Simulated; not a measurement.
**BH5SeSi2: vertical energies of changing the electron count, by script**

What does it cost to change the electron count of BH5SeSi2? The task is vertical energies of changing the electron count, for BH5SeSi2.

All numbers are computed with the Python package of the program. Level of theory: MP2/def2-SVPD.

### 1 Starting point

Bond lengths: B1–Si2 1.919 Å, Si2–Si3 2.159 Å, B1–Se4 2.012 Å, Si3–Se4 2.152 Å, B1–H5 1.242 Å, Si2–H6 1.486 Å, Si2–H7 1.489 Å, Si3–H8 1.494 Å, Si3–H9 1.525 Å. Angles (14 of 16 angles, heavy atoms first): B1–Si2–Si3 92.6°, Si2–B1–Se4 93.7°, Si2–Si3–Se4 83.4°, B1–Se4–Si3 90.3°, B1–Si2–H6 112.6°, B1–Si2–H7 111.8°, Si3–Si2–H6 112.8°, Si3–Si2–H7 112.7°, Si2–B1–H5 133.4°, Se4–B1–H5 132.8°, Si2–Si3–H8 111.0°, Si2–Si3–H9 112.2°, Se4–Si3–H8 114.4°, Se4–Si3–H9 114.9°.

No structure file is read: the coordinates are typed or built in the script.

### 2 The script

Input file bh5sesi2_ip.py:

```python
"""Removing and adding an electron on BH5SeSi2 at fixed geometry."""

import dft


def energy_of(molecule, charge=0, unpaired=0):
    calc = molecule.calculation().basis(gaussian="def2-SVPD").correlation("mp2")
    if charge:
        calc = calc.charge(charge)
    if unpaired:
        calc = calc.spin("collinear", total=unpaired)
    return calc.run().report["free_energy_ev"]

GEOMETRY = """
B    -1.01630    0.67490   -1.14120
Si    0.66640    0.63950   -0.21870
Si    0.09360   -1.07440    0.96340
Se   -1.74860   -0.90760   -0.13730
H    -1.50290    1.42710   -2.00140
H     0.89390    1.85670    0.60240
H     1.79760    0.34830   -1.14250
H     0.91780   -2.26930    0.61030
H    -0.01290   -0.74160    2.44790
"""

bh5sesi2 = dft.Crystal.molecule()
for line in GEOMETRY.strip().splitlines():
    symbol, *xyz = line.split()
    bh5sesi2 = bh5sesi2.atom(symbol, [float(v) for v in xyz])

# delta-SCF style differences, no relaxation
parent = energy_of(bh5sesi2, 0, 0)
cation = energy_of(bh5sesi2, 1, 1)
print(f"E(N)   = {parent:.5f} eV")
print(f"E(N-1) = {cation:.5f} eV  (1 unpaired)")
print(f"vertical ionisation energy {cation - parent:.3f} eV")
anion = energy_of(bh5sesi2, -1, 1)
print(f"E(N+1) = {anion:.5f} eV  (1 unpaired)")
print(f"vertical electron affinity {parent - anion:.3f} eV" + ("" if anion < parent else " (unbound in this basis)"))
print(f"fundamental gap IP - EA = {cation + anion - 2 * parent:.3f} eV")
```

### 3 The run

Started as:

```bash
$ python bh5sesi2_ip.py
```

What it wrote:

```text
E(N)   = -81778.77729 eV
E(N-1) = -81769.63137 eV  (1 unpaired)
vertical ionisation energy 9.146 eV
E(N+1) = -81779.17907 eV  (1 unpaired)
vertical electron affinity 0.402 eV
fundamental gap IP - EA = 8.744 eV
```

It took 84 s on 1 thread of Arm Neoverse V1, shared host; peak memory 0.58 GiB.

### 4 The runs side by side

The 3 runs, in the order started:

| run | system | unpaired or total moment | energy (eV) | <S²> | iterations in all | CPU time (s) |
| --- | --- | --- | --- | --- | --- | --- |
| 1 | BH5SeSi2 | not set | -81778.7773 | 0.00 | 12 | 8 |
| 2 | BH5SeSi2, charge +1 | 1 | -81769.6314 | 0.77 | 56 | 53 |
| 3 | BH5SeSi2, charge -1 | 1 | -81779.1791 | 0.77 | 22 | 23 |

Totals carry meaning only in balanced differences at one level of theory.

### 5 Outcome

| quantity | value |
| --- | --- |
| vertical ionisation energy | 9.146 eV |
| vertical electron affinity | 0.402 eV |
| runs compared | 3 |

**Reading.** The ionisation energy is a difference of two total energies at the neutral geometry. The anion lies below the neutral molecule at this geometry. At this unrelaxed geometry removing an electron costs 9.15 eV and adding one releases 0.40 eV. The geometry is a force-field or estimated start, not a minimum of this method, and the basis set is short of its limit. All parts are taken at fixed geometry, without zero-point energy. At an unrelaxed start these energies can be a whole eV from those at the minimum, and a small affinity can change sign.
